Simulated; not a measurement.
# TaAl5: one candidate of a structure search

Where does this trial cell of TaAl5 go when cell and atoms are let free?

Computed with an electronic-structure code (DFT PBE, scalar-relativistic, plane waves, PAW, unless a step's input says otherwise).

## 1. The structure to begin with

Symmetry: P-43m, No. 215, cubic system. Conventional cell: a = 4.592 Å, b = 4.592 Å, c = 4.592 Å, α = 90.00°, β = 90.00°, γ = 90.00°. Ta (site symmetry -43m) is surrounded by 4 Al at 2.01 Å. Al (site symmetry 3m) has 1 Al at 1.96 Å and 1 Ta at 2.01 Å as nearest neighbours. Al (site symmetry -43m) is surrounded by 4 Al at 1.96 Å.

Coordinates:

```cif
data_structure
_symmetry_space_group_name_H-M 'P 1'
_symmetry_Int_Tables_number 1
_cell_length_a 4.5924
_cell_length_b 4.5924
_cell_length_c 4.5924
_cell_angle_alpha 90.000
_cell_angle_beta 90.000
_cell_angle_gamma 90.000
_cell_volume 96.85
loop_
_atom_site_label
_atom_site_type_symbol
_atom_site_fract_x
_atom_site_fract_y
_atom_site_fract_z
_atom_site_occupancy
Ta1 Ta 0.50000 0.50000 0.50000 1
Al1 Al 0.24698 0.24698 0.24698 1
Al2 Al 0.75302 0.75302 0.24698 1
Al3 Al 0.75302 0.24698 0.75302 1
Al4 Al 0.24698 0.75302 0.75302 1
Al5 Al 0.00000 0.00000 0.00000 1
```

Recipe of the guess: random cell by space group and Wyckoff sites (P-43m, No. 215). The dimensions are guesses.

## 2. A first look at the guess

input.yaml

```yaml
crystal:
  lattice:
    - [4.5923713, 0.0, 0.0]
    - [0.0, 4.5923713, 0.0]
    - [0.0, 0.0, 4.5923713]
  atoms:
    - { symbol: Ta, position: [0.5, 0.5, 0.5] }
    - { symbol: Al, position: [0.2469783, 0.2469783, 0.2469783] }
    - { symbol: Al, position: [0.7530217, 0.7530217, 0.2469783] }
    - { symbol: Al, position: [0.7530217, 0.2469783, 0.7530217] }
    - { symbol: Al, position: [0.2469783, 0.7530217, 0.7530217] }
    - { symbol: Al, position: [0.0, 0.0, 0.0] }
basis:
  ecutwfc: 420
kpoints:
  mp_grid: { grid: [4, 4, 4] }
hamiltonian:
  xc: pbe
scf:
  occupations: { method: gaussian, width: 0.1 }
  lower_state_search: "off"
output:
  forces: true
  stress: true
  eigenvalues: true
```

Command:

```bash
dft run input.yaml --threads 1 --pin off --max-ram 2560MiB --backend cpu --events-out ev --progress --plain --runs-dir out
```

What it wrote (excerpt; [...] marks lines left out):

```text
Warning: RAYON_NUM_THREADS=1 ignored (pool sized by the plan → 1); use --threads N
[...]
Pseudopotentials: kind: paw
Pseudopotential: Ta, paw, valence charge 13, recommended cutoff 420 eV (normal), Ta.paw
Pseudopotential: Al, paw, valence charge 3, recommended cutoff 420 eV (normal), Al.paw
Functional definition: PBE
[...]
Crystal: 6 atoms, lattice volume = 96.853 Å³
Basis set: ecut = 420 eV, 1863 PW (Γ), exchange–correlation on 64×64×64 points (8 copies of the dense FFT grid, shifted against one another)
Bands: 20, of which v1, the nominal top of the filled ones, is band 14 counted from 1 (13 counted from 0)
Symmetry: 24 space group operations
Space group: P-43m (ITA 215), of the structure as read, at distance tolerance 4.6e-5 Å
k-points: 10 of 64 (time reversal used)
[...]
SCF iter   1: F=—  HF=-12595.047945 eV  |F-HF|=—  |Δ(HF+E_count)|=         —  Δρ=1.94e-2  dr2=1.13e0  ethr=1.77e-3  ⟨swp⟩=7.2  Hψ=1222  notcnv=0
[...]
SCF iter   7: F=-12594.905840 eV  HF=-12594.905840 eV  |F-HF|=1.76e-10  |Δ(HF+E_count)|=   5.41e-8  Δρ=2.21e-6  dr2=4.58e-9  ethr=3.57e-10  ⟨swp⟩=7.3  Hψ=887  notcnv=0
[...]
SCF converged after 7 iterations
Free energy (F): -12594.905840 eV
[...]
E sigma→0 (E₀):  -12594.887205 eV
Entropy (-TS):   -0.037270 eV (-6.212 meV/atom)
Fermi energy:    9.546161 eV
[...]
--- Forces (eV/Å), atoms counted from 1 ---
  atom   1  Ta     0.00000000    -0.00000000    -0.00000000
  atom   2  Al    -1.20304076    -1.20304076    -1.20304076
  atom   3  Al     1.20304076     1.20304076    -1.20304076
  atom   4  Al     1.20304076    -1.20304076     1.20304076
  atom   5  Al    -1.20304076     1.20304076     1.20304076
  atom   6  Al    -0.00000000    -0.00000000     0.00000000
[...]
--- Stress (GPa, compression-positive) ---
       81.895790       0.000000      -0.000000
        0.000000      81.895790       0.000000
        0.000000      -0.000000      81.895790
  P = ⅓ Tr σ = 81.8958 GPa (818.958 kbar)
--- Band table (eV; the first three rows and the last of 10) ---
  k-point 0: bands = ["-56.1784", "-23.3641", "-23.3641", "-23.3641", "-0.8376", "5.6131", "5.6965", "5.6965", "6.0864", "6.0864", "6.0864", "8.7926", "8.7926", "8.7926", "10.9550", "10.9550", "12.5802", "12.5802", "12.5802", "13.1342"]
[...]
```

It took 3.9 s on 1 thread of Intel Xeon at 2.50GHz (Skylake/Cascade Lake), shared host; peak memory 0.32 GiB.

The probe gives pressure 81.9 GPa, largest force 2.08 eV/Å, gap on this mesh none (metal). A guess like this is first relaxed loosely on the coarse mesh.

## 3. Coarse relaxation

Edit input.yaml of step 2 so:

```diff
@@ -25 +25,6 @@
   eigenvalues: true
+relax:
+  adjacent_minimum: "off"
+  f_tol: 0.04
+  max_steps: 70
+  cell: { stress_tol: 0.4 }
```

Command:

```bash
dft run input.yaml --threads 1 --pin off --max-ram 2560MiB --backend cpu --events-out ev --progress --plain --runs-dir out
```

What it wrote:

```text
Warning: RAYON_NUM_THREADS=1 ignored (pool sized by the plan → 1); use --threads N
Engine: dft, x86_64-unknown-linux-gnu
[... 4 set-up lines as earlier in the session ...]
  parameter kappa = 0.804
  parameter beta = 0.06672455060314922
  exchange = pbe_x(kappa = kappa, mu = beta*pi^2/3)
  correlation = pbe_c(beta = beta)
Crystal: 6 atoms, lattice volume = 96.853 Å³
Basis set: ecut = 420 eV, 1863 PW (Γ), exchange–correlation on 64×64×64 points (8 copies of the dense FFT grid, shifted against one another)
Bands: 20, of which v1, the nominal top of the filled ones, is band 14 counted from 1 (13 counted from 0)
[... 2 set-up lines as earlier in the session ...]
k-points: 10 of 64 (time reversal used)
Non-local potential: Ta, projectors of the file, l = 0: 3, l = 1: 2, l = 2: 2, l = 3: 1
Non-local potential: Al, projectors of the file, l = 0: 2, l = 1: 2, l = 2: 1
PAW form: soft (Blöchl's): semilocal exchange-correlation on the pseudo side does not see the compensation charge
PAW one-centre angular grid: Ta, 590 points (default); XC on 64 Gauss nodes
PAW one-centre angular grid: Al, 110 points (default); XC on 64 Gauss nodes
Initial density: superposition of atomic densities (neutral atoms: chi_scale 0, normalization atom), corrected by the library's trained network
Initial wavefunctions: pseudopotential atomic-orbital guess
Functional: x = pbe(κ = 0.804, μ = 0.2195149727645171), c = pbe(β = 0.06672455060314922)
SCF iter   1: F=—  HF=-12595.047944 eV  |F-HF|=—  |Δ(HF+E_count)|=         —  Δρ=1.94e-2  dr2=1.13e0  ethr=1.77e-3  ⟨swp⟩=7.2  Hψ=1222  notcnv=0
preconditioner: auto → Kerker (q_TF=auto, 2.219 Å⁻¹)  [metal: Δε(μ)=0.037 eV  Ē_g=5.475 eV  σ=0.100 eV  W_gap=0.20  n_scr=18 (ndim 8)  ℏωp=16.9 eV  f_vac=0.000  D(μ)=6.90/eV (n_scr^D=80)]
SCF iter   2: F=—  HF=-12594.938417 eV  |F-HF|=—  |Δ(HF+E_count)|=   1.10e-1  Δρ=9.62e-3  dr2=2.54e-1  ethr=1.77e-3  ⟨swp⟩=1.0  Hψ=280  notcnv=0
SCF iter   3: F=—  HF=-12594.906310 eV  |F-HF|=—  |Δ(HF+E_count)|=   3.21e-2  Δρ=1.97e-3  dr2=2.86e-3  ethr=9.07e-4  ⟨swp⟩=2.3  Hψ=260  notcnv=0  defer=3
SCF iter   4: F=—  HF=-12594.905999 eV  |F-HF|=—  |Δ(HF+E_count)|=   3.11e-4  Δρ=3.31e-4  dr2=1.60e-4  ethr=1.02e-5  ⟨swp⟩=2.6  Hψ=309  notcnv=0  defer=1
SCF iter   5: F=—  HF=-12594.905961 eV  |F-HF|=—  |Δ(HF+E_count)|=   3.83e-5  Δρ=1.02e-4  dr2=7.95e-6  ethr=5.73e-7  ⟨swp⟩=2.5  Hψ=297  notcnv=0  defer=1
SCF iter   6: F=—  HF=-12594.905840 eV  |F-HF|=—  |Δ(HF+E_count)|=   1.21e-4  Δρ=1.38e-5  dr2=1.30e-7  ethr=2.84e-8  ⟨swp⟩=2.1  Hψ=283  notcnv=0  defer=4
SCF iter   7: F=-12594.905840 eV  HF=-12594.905840 eV  |F-HF|=1.42e-10  |Δ(HF+E_count)|=   5.42e-8  Δρ=2.21e-6  dr2=4.59e-9  ethr=3.57e-10  ⟨swp⟩=7.3  Hψ=894  notcnv=0
SCF 1 converged in 7 iterations: F = -12594.905840 eV  dr2 = 4.59e-9
relax step   1: F+E_penalty+E_count = -12594.90583974 eV  Δ(F+E_penalty+E_count) = +0.000e0 eV  max|allowed force component| = 1.203e0 eV/Å  Δτ_max = 0.0000 Å  P = +81.896 GPa  Ω = 96.853 Å³  (7 SCF iters, dr2 threshold 1.00e-7 eV, accepted)
Crystal: 6 atoms, lattice volume = 111.719 Å³
Basis set: ecut = 420 eV, 2109 PW (Γ), exchange–correlation on 64×64×64 points (8 copies of the dense FFT grid, shifted against one another)
Initial density: handed on by an earlier stage of this run
Initial wavefunctions: those handed on with the density
SCF iter   1: F=—  HF=-12601.985582 eV  |F-HF|=—  |Δ(HF+E_count)|=         —  Δρ=3.81e-2  dr2=5.72e0  ethr=3.10e-3  ⟨swp⟩=6.8  Hψ=1066  notcnv=0
preconditioner: auto → Kerker (q_TF=auto, 2.166 Å⁻¹)  [metal: Δε(μ)=0.035 eV  Ē_g=5.151 eV  σ=0.100 eV  W_gap=0.20  n_scr=18 (ndim 8)  ℏωp=15.7 eV  f_vac=0.000  D(μ)=5.84/eV (n_scr^D=56)]
SCF iter   2: F=—  HF=-12601.452148 eV  |F-HF|=—  |Δ(HF+E_count)|=   5.33e-1  Δρ=1.89e-2  dr2=1.25e0  ethr=3.10e-3  ⟨swp⟩=2.3  Hψ=323  notcnv=0  defer=4
SCF iter   3: F=—  HF=-12601.288137 eV  |F-HF|=—  |Δ(HF+E_count)|=   1.64e-1  Δρ=2.58e-3  dr2=1.11e-2  ethr=3.10e-3  ⟨swp⟩=2.0  Hψ=259  notcnv=0  defer=5
SCF iter   4: F=—  HF=-12601.286881 eV  |F-HF|=—  |Δ(HF+E_count)|=   1.26e-3  Δρ=5.72e-4  dr2=8.18e-4  ethr=3.95e-5  ⟨swp⟩=2.5  Hψ=355  notcnv=0  defer=4
SCF iter   5: F=—  HF=-12601.286803 eV  |F-HF|=—  |Δ(HF+E_count)|=   7.77e-5  Δρ=1.10e-4  dr2=1.52e-5  ethr=2.92e-6  ⟨swp⟩=1.7  Hψ=235  notcnv=0  defer=4
SCF iter   6: F=—  HF=-12601.286778 eV  |F-HF|=—  |Δ(HF+E_count)|=   2.48e-5  Δρ=2.54e-5  dr2=9.35e-7  ethr=5.42e-8  ⟨swp⟩=2.6  Hψ=307  notcnv=0  defer=4
SCF iter   7: F=-12601.286778 eV  HF=-12601.286778 eV  |F-HF|=1.66e-9  |Δ(HF+E_count)|=   8.35e-8  Δρ=4.84e-6  dr2=2.78e-8  ethr=2.14e-9  ⟨swp⟩=7.0  Hψ=906  notcnv=0
SCF 2 converged in 7 iterations: F = -12601.286778 eV  dr2 = 2.78e-8
relax step   2: F+E_penalty+E_count = -12601.28677802 eV  Δ(F+E_penalty+E_count) = -6.381e0 eV  max|allowed force component| = 4.590e-1 eV/Å  Δτ_max = 0.0306 Å  P = +53.748 GPa  Ω = 111.719 Å³  energy of the carried Pulay correction = -5.037e-3 eV  (7 SCF iters, dr2 threshold 6.00e-7 eV, accepted)
Crystal: 6 atoms, lattice volume = 128.031 Å³
Basis set: ecut = 420 eV, 2517 PW (Γ), exchange–correlation on 64×64×64 points (8 copies of the dense FFT grid, shifted against one another)
SCF iter   1: F=—  HF=-12605.996541 eV  |F-HF|=—  |Δ(HF+E_count)|=         —  Δρ=2.40e-2  dr2=2.70e0  ethr=3.10e-3  ⟨swp⟩=5.9  Hψ=980  notcnv=0
preconditioner: auto → Resta (q_TF=auto, 2.118 Å⁻¹)  ε∞=10.2  [insulator: Δε(μ)=0.132 eV  Ē_g=4.827 eV  σ=0.100 eV  W_gap=0.52  n_scr=18 (ndim 8)  ℏωp=14.7 eV  f_vac=0.000  D(μ)=5.03/eV (n_scr^D=32)  ε∞_Penn≈10.2]
SCF iter   2: F=—  HF=-12605.696258 eV  |F-HF|=—  |Δ(HF+E_count)|=   3.00e-1  Δρ=9.43e-3  dr2=3.52e-1  ethr=3.10e-3  ⟨swp⟩=1.8  Hψ=295  notcnv=0  defer=1
preconditioner: auto → Kerker (q_TF=auto, 2.118 Å⁻¹)  [metal: Δε(μ)=0.034 eV  Ē_g=4.785 eV  σ=0.100 eV  W_gap=0.19  n_scr=18 (ndim 8)  ℏωp=14.7 eV  f_vac=0.000  D(μ)=4.65/eV (n_scr^D=32)]
SCF iter   3: F=—  HF=-12605.646569 eV  |F-HF|=—  |Δ(HF+E_count)|=   4.97e-2  Δρ=1.87e-3  dr2=7.31e-3  ethr=1.26e-3  ⟨swp⟩=2.0  Hψ=263  notcnv=0  defer=6
SCF iter   4: F=—  HF=-12605.646885 eV  |F-HF|=—  |Δ(HF+E_count)|=   3.16e-4  Δρ=4.93e-4  dr2=1.01e-3  ethr=2.61e-5  ⟨swp⟩=2.1  Hψ=285  notcnv=0  defer=6
SCF iter   5: F=—  HF=-12605.646785 eV  |F-HF|=—  |Δ(HF+E_count)|=   1.00e-4  Δρ=6.92e-5  dr2=1.41e-5  ethr=3.60e-6  ⟨swp⟩=2.2  Hψ=249  notcnv=0  defer=6
SCF iter   6: F=—  HF=-12605.646941 eV  |F-HF|=—  |Δ(HF+E_count)|=   1.56e-4  Δρ=1.32e-5  dr2=4.57e-7  ethr=2.14e-9  ⟨swp⟩=7.4  Hψ=1163  notcnv=0
SCF iter   7: F=-12605.646941 eV  HF=-12605.646941 eV  |F-HF|=1.40e-8  |Δ(HF+E_count)|=   4.99e-8  Δρ=2.87e-6  dr2=2.17e-8  ethr=1.63e-9  ⟨swp⟩=2.1  Hψ=662  notcnv=0
SCF 3 converged in 7 iterations: F = -12605.646941 eV  dr2 = 2.17e-8
relax step   3: F+E_penalty+E_count = -12605.64694079 eV  Δ(F+E_penalty+E_count) = -4.360e0 eV  max|allowed force component| = 2.718e-2 eV/Å  Δτ_max = 0.0165 Å  P = +32.882 GPa  Ω = 128.031 Å³  energy of the carried Pulay correction = -9.805e-3 eV  (7 SCF iters, dr2 threshold 6.00e-7 eV, accepted)
[... 11 lines left out ...]
relax step   4: F+E_penalty+E_count = -12608.43086254 eV  Δ(F+E_penalty+E_count) = -2.784e0 eV  max|allowed force component| = 8.330e-2 eV/Å  Δτ_max = 0.0027 Å  P = +18.349 GPa  Ω = 145.862 Å³  energy of the carried Pulay correction = -1.430e-2 eV  (6 SCF iters, dr2 threshold 6.00e-7 eV, accepted)
[... 12 lines left out ...]
relax step   5: F+E_penalty+E_count = -12610.00350568 eV  Δ(F+E_penalty+E_count) = -1.573e0 eV  max|allowed force component| = 8.569e-2 eV/Å  Δτ_max = 0.0042 Å  P = +8.403 GPa  Ω = 165.275 Å³  energy of the carried Pulay correction = -1.852e-2 eV  (7 SCF iters, dr2 threshold 6.00e-7 eV, accepted)
[... 12 lines left out ...]
relax step   6: F+E_penalty+E_count = -12610.63220289 eV  Δ(F+E_penalty+E_count) = -6.287e-1 eV  max|allowed force component| = 7.457e-2 eV/Å  Δτ_max = 0.0081 Å  P = +1.740 GPa  Ω = 186.209 Å³  energy of the carried Pulay correction = -2.245e-2 eV  (7 SCF iters, dr2 threshold 6.00e-7 eV, accepted)
[... 11 lines left out ...]
relax step   7: F+E_penalty+E_count = -12610.67364672 eV  Δ(F+E_penalty+E_count) = -4.144e-2 eV  max|allowed force component| = 3.799e-2 eV/Å  Δτ_max = 0.0140 Å  P = -0.223 GPa  Ω = 195.240 Å³  energy of the carried Pulay correction = -2.398e-2 eV  (6 SCF iters, dr2 threshold 6.00e-7 eV, accepted)
[... 12 lines left out ...]
relax step   8: F+E_penalty+E_count = -12611.08950730 eV  Δ(F+E_penalty+E_count) = -4.159e-1 eV  max|allowed force component| = 3.321e-2 eV/Å  Δτ_max = 0.0000 Å  P = +1.192 GPa  Ω = 195.240 Å³  stress off target by 1.19e0 GPa  SCF on the basis re-selected at this cell (its energy is not comparable with the rows above)  (7 SCF iters)
[... 13 lines left out ...]
relax step   9: F+E_penalty+E_count = -12611.11252549 eV  Δ(F+E_penalty+E_count) = -2.302e-2 eV  max|allowed force component| = 1.987e-3 eV/Å  Δτ_max = 0.0001 Å  P = +0.119 GPa  Ω = 201.247 Å³  energy of the carried Pulay correction = -1.086e-3 eV  (6 SCF iters, dr2 threshold 6.00e-7 eV, accepted)
iter 1 solved again at ethr=1.53e-7 eV; its pass at ethr=3.10e-3 eV (dr2=4.28e-5 eV) is discarded
SCF iter   1: F=—  HF=-12611.113311 eV  |F-HF|=—  |Δ(HF+E_count)|=         —  Δρ=9.24e-5  dr2=6.30e-7  ethr=1.53e-7  ⟨swp⟩=3.2  Hψ=1665  notcnv=0
preconditioner: auto → Kerker (q_TF=auto, 1.964 Å⁻¹)  [metal: Δε(μ)=0.025 eV  Ē_g=3.893 eV  σ=0.100 eV  W_gap=0.14  n_scr=26 (ndim 8)  ℏωp=11.7 eV  f_vac=0.000  D(μ)=6.94/eV (n_scr^D=56)]
SCF iter   2: F=—  HF=-12611.113589 eV  |F-HF|=—  |Δ(HF+E_count)|=   2.78e-4  Δρ=4.67e-5  dr2=1.45e-7  ethr=2.25e-9  ⟨swp⟩=2.0  Hψ=302  notcnv=0
iter 3 did not close the SCF: its close was put off for the readings that it lacked (scf_convergence_deferred on its scf_iter line)
SCF iter   3: F=-12611.113678 eV  HF=-12611.113677 eV  |F-HF|=3.89e-7  |Δ(HF+E_count)|=   8.87e-5  Δρ=3.23e-6  dr2=2.60e-9  ethr=5.17e-10  ⟨swp⟩=2.0  Hψ=298  notcnv=0
iter 4 did not close the SCF: its close was put off for the readings that it lacked (scf_convergence_deferred on its scf_iter line)
SCF iter   4: F=-12611.113678 eV  HF=-12611.113678 eV  |F-HF|=3.22e-10  |Δ(HF+E_count)|=   3.89e-7  Δρ=3.86e-7  dr2=5.86e-10  ethr=9.28e-12  ⟨swp⟩=2.0  Hψ=302  notcnv=0
iter 5 did not close the SCF: its close was put off for the readings that it lacked (scf_convergence_deferred on its scf_iter line)
SCF iter   5: F=-12611.113678 eV  HF=-12611.113678 eV  |F-HF|=2.36e-11  |Δ(HF+E_count)|=  3.78e-10  Δρ=1.03e-7  dr2=4.56e-11  ethr=2.09e-12  ⟨swp⟩=2.0  Hψ=285  notcnv=0
SCF iter   6: F=-12611.113678 eV  HF=-12611.113678 eV  |F-HF|=1.82e-12  |Δ(HF+E_count)|=  3.27e-11  Δρ=3.34e-8  dr2=3.25e-12  ethr=1.00e-12  ⟨swp⟩=2.2  Hψ=544  notcnv=0
SCF 10 converged in 6 iterations: F = -12611.113678 eV  dr2 = 3.25e-12
relax step  10: F+E_penalty+E_count = -12611.11367778 eV  Δ(F+E_penalty+E_count) = -1.152e-3 eV  max|allowed force component| = 2.006e-3 eV/Å  Δτ_max = 0.0000 Å  P = +0.119 GPa  Ω = 201.247 Å³  stress off target by 1.19e-1 GPa  SCF on the basis re-selected at this cell (its energy is not comparable with the rows above)  (6 SCF iters)
basis re-selected at this cell: Δ(F+E_penalty+E_count) = -1.152e-3 eV, ΔP = +0.000 GPa vs the last step (what re-selecting the basis moved, of the pressure what is left beyond the Pulay correction that the steps carried, after the strain that the cell walked since its last selection, with what the two solves' SCF thresholds leave and, on support functions, any second-order correction that the steps lacked; it is no measure of the basis error at this ecutwfc). This SCF's stress stands 1.19e-1 GPa from its target on what of the cell is left free (relax.cell.stress_tol is 4.00e-1 GPa) and its largest allowed force component is 2.01e-3 eV/Å (relax.f_tol is 4.00e-2 eV/Å): within both
SCF converged after 6 iterations
Free energy (F): -12611.113678 eV
Harris-Foulkes:  -12611.113678 eV  (|F-HF|=1.82e-12)
Internal energy: -12611.078986 eV  (E = F + TS)
E sigma→0 (E₀):  -12611.096332 eV
Entropy (-TS):   -0.034692 eV (-5.782 meV/atom)
Fermi energy:    2.996432 eV
--- Per-component energies (eV) ---
  E_band       = -310.715191
  E_kinetic    = 459.101819
  E_local      = -1618.442658  (includes V_loc(G=0)·N_el)
  E_nonlocal   = 72.891995
  E_hartree    = 618.045982
  E_xc         = -402.680616
  E_vxc        = -329.113056  (∫ρ·V_xc dr)
  E_paw        = -10733.618553  (= ΣΔE_a)
  E_vpaw       = -131.245375  (= ΣTr[D̂ρ^β])
  E_aug_tail   = 0.000141  (compensation charges beyond the density's cutoff)
  E_ewald      = -1006.377096
  E_smearing   = -0.034692  (= −TS)
  E_closure    = 0.000000  (closes the sum)
  Σ components = -12611.113678   (vs F -12611.113678, Δ=0.00e0)
--- Forces (eV/Å), atoms counted from 1 ---
  atom   1  Ta    -0.00000000    -0.00000000     0.00000000
  atom   2  Al     0.00200591     0.00200591     0.00200591
  atom   3  Al    -0.00200591    -0.00200591     0.00200591
  atom   4  Al    -0.00200591     0.00200591    -0.00200591
  atom   5  Al     0.00200591    -0.00200591    -0.00200591
  atom   6  Al     0.00000000     0.00000000    -0.00000000
  max |Σ_I F_I| component: 3.18e-17 eV/Å
--- Stress (GPa, compression-positive) ---
        0.119489      -0.000000       0.000000
       -0.000000       0.119489       0.000000
        0.000000       0.000000       0.119489
  P = ⅓ Tr σ = 0.1195 GPa (1.195 kbar)
--- Band table (eV; the first three rows and the last of 10) ---
  k-point 0: bands = ["-64.7363", "-31.2649", "-31.2649", "-31.2649", "-4.1345", "-0.9085", "-0.6782", "-0.6782", "-0.6782", "1.5068", "1.5068", "2.3752", "2.3752", "2.3752", "4.2779", "4.2779", "4.2779", "4.6897", "4.6897", "5.4477"]
  k-point 1: bands = ["-64.7363", "-31.2650", "-31.2649", "-31.2649", "-3.9303", "-1.9055", "-0.6483", "-0.6483", "0.0773", "1.6948", "1.8807", "2.2329", "2.3820", "2.3820", "3.4286", "3.7865", "3.8433", "3.8433", "5.0437", "5.4933"]
  k-point 2: bands = ["-64.7363", "-31.2650", "-31.2649", "-31.2649", "-3.5863", "-2.6083", "-0.6176", "-0.6176", "0.7435", "1.3178", "1.9964", "2.4217", "2.4217", "2.6557", "2.9997", "3.1099", "3.4332", "3.4332", "5.4675", "5.8649"]
  k-point 9: bands = ["-64.7363", "-31.2650", "-31.2650", "-31.2650", "-3.0974", "-1.3571", "-1.3571", "-1.3571", "-0.8137", "1.2095", "1.2095", "1.2095", "2.8484", "2.8484", "2.8484", "3.3118", "3.3118", "6.9180", "6.9180", "6.9180"]
--- Relaxed structure (8 steps of the walk, 8 accepted, 2 SCFs on fresh bases) ---
  F+E_penalty+E_count = -12611.11367778 eV   max|allowed force component| = 2.006e-3 eV/Å   (the final SCF, on the basis selected at the relaxed cell)
  cell:  # Å, volume = 201.2474 Å³
    - [5.86016790397822, 3.707415142945429e-33, 8.55033927411732e-33]
    - [1.6530898689323772e-33, 5.86016790397822, -7.6233447780512564e-34]
    - [4.891072380789369e-33, -7.623344767973287e-34, 5.86016790397822]
  atoms:
    - { symbol: Ta, position: [0.5, 0.5, 0.5] }
    - { symbol: Al, position: [0.24403050404434268, 0.24403050404434268, 0.24403050404434268] }
    - { symbol: Al, position: [0.7559694959556573, 0.7559694959556573, 0.24403050404434268] }
    - { symbol: Al, position: [0.7559694959556573, 0.24403050404434268, 0.7559694959556573] }
    - { symbol: Al, position: [0.24403050404434268, 0.7559694959556573, 0.7559694959556573] }
    - { symbol: Al, position: [-2.124788897702926e-19, -1.4165259318019455e-19, 1.7313094722023823e-19] }
```

Wall time 48 s (1 thread of Intel Xeon at 2.50GHz (Skylake/Cascade Lake), shared host); peak memory 0.39 GiB.

Step by step:

```csv
step,energy from step 1 (eV/cell),largest force component (eV/Å),pressure (GPa),volume (Å³)
1,0.0000,1.2030,81.90,96.85
2,-6.3809,0.4590,53.75,111.72
3,-10.7411,0.0272,32.88,128.03
4,-13.5250,0.0833,18.35,145.86
5,-15.0977,0.0857,8.40,165.28
6,-15.7264,0.0746,1.74,186.21
7,-15.7678,0.0380,-0.22,195.24
8,-16.1837,0.0332,1.19,195.24
9,-16.2067,0.0020,0.12,201.25
10,-16.2078,0.0020,0.12,201.25
```

Step 1 is the start. Steps 8, 10 each repeat the geometry before them on a plane-wave basis chosen anew, so the energy can jump there without any move.

|  | before | after | change |
| --- | --- | --- | --- |
| a (Å) | 4.592 | 5.860 | +27.6 % |
| b (Å) | 4.592 | 5.860 | +27.6 % |
| c (Å) | 4.592 | 5.860 | +27.6 % |
| volume (Å³/atom) | 16.14 | 33.54 | +107.8 % |
| shortest distance (Å) | 1.965 | 2.477 | +26.1 % |
| space group (0.01 Å) | P-43m | P-43m | same |

The run keeps the 24 symmetry operations of the start, so it could not have lowered the symmetry.

[end of part 1 of 2]
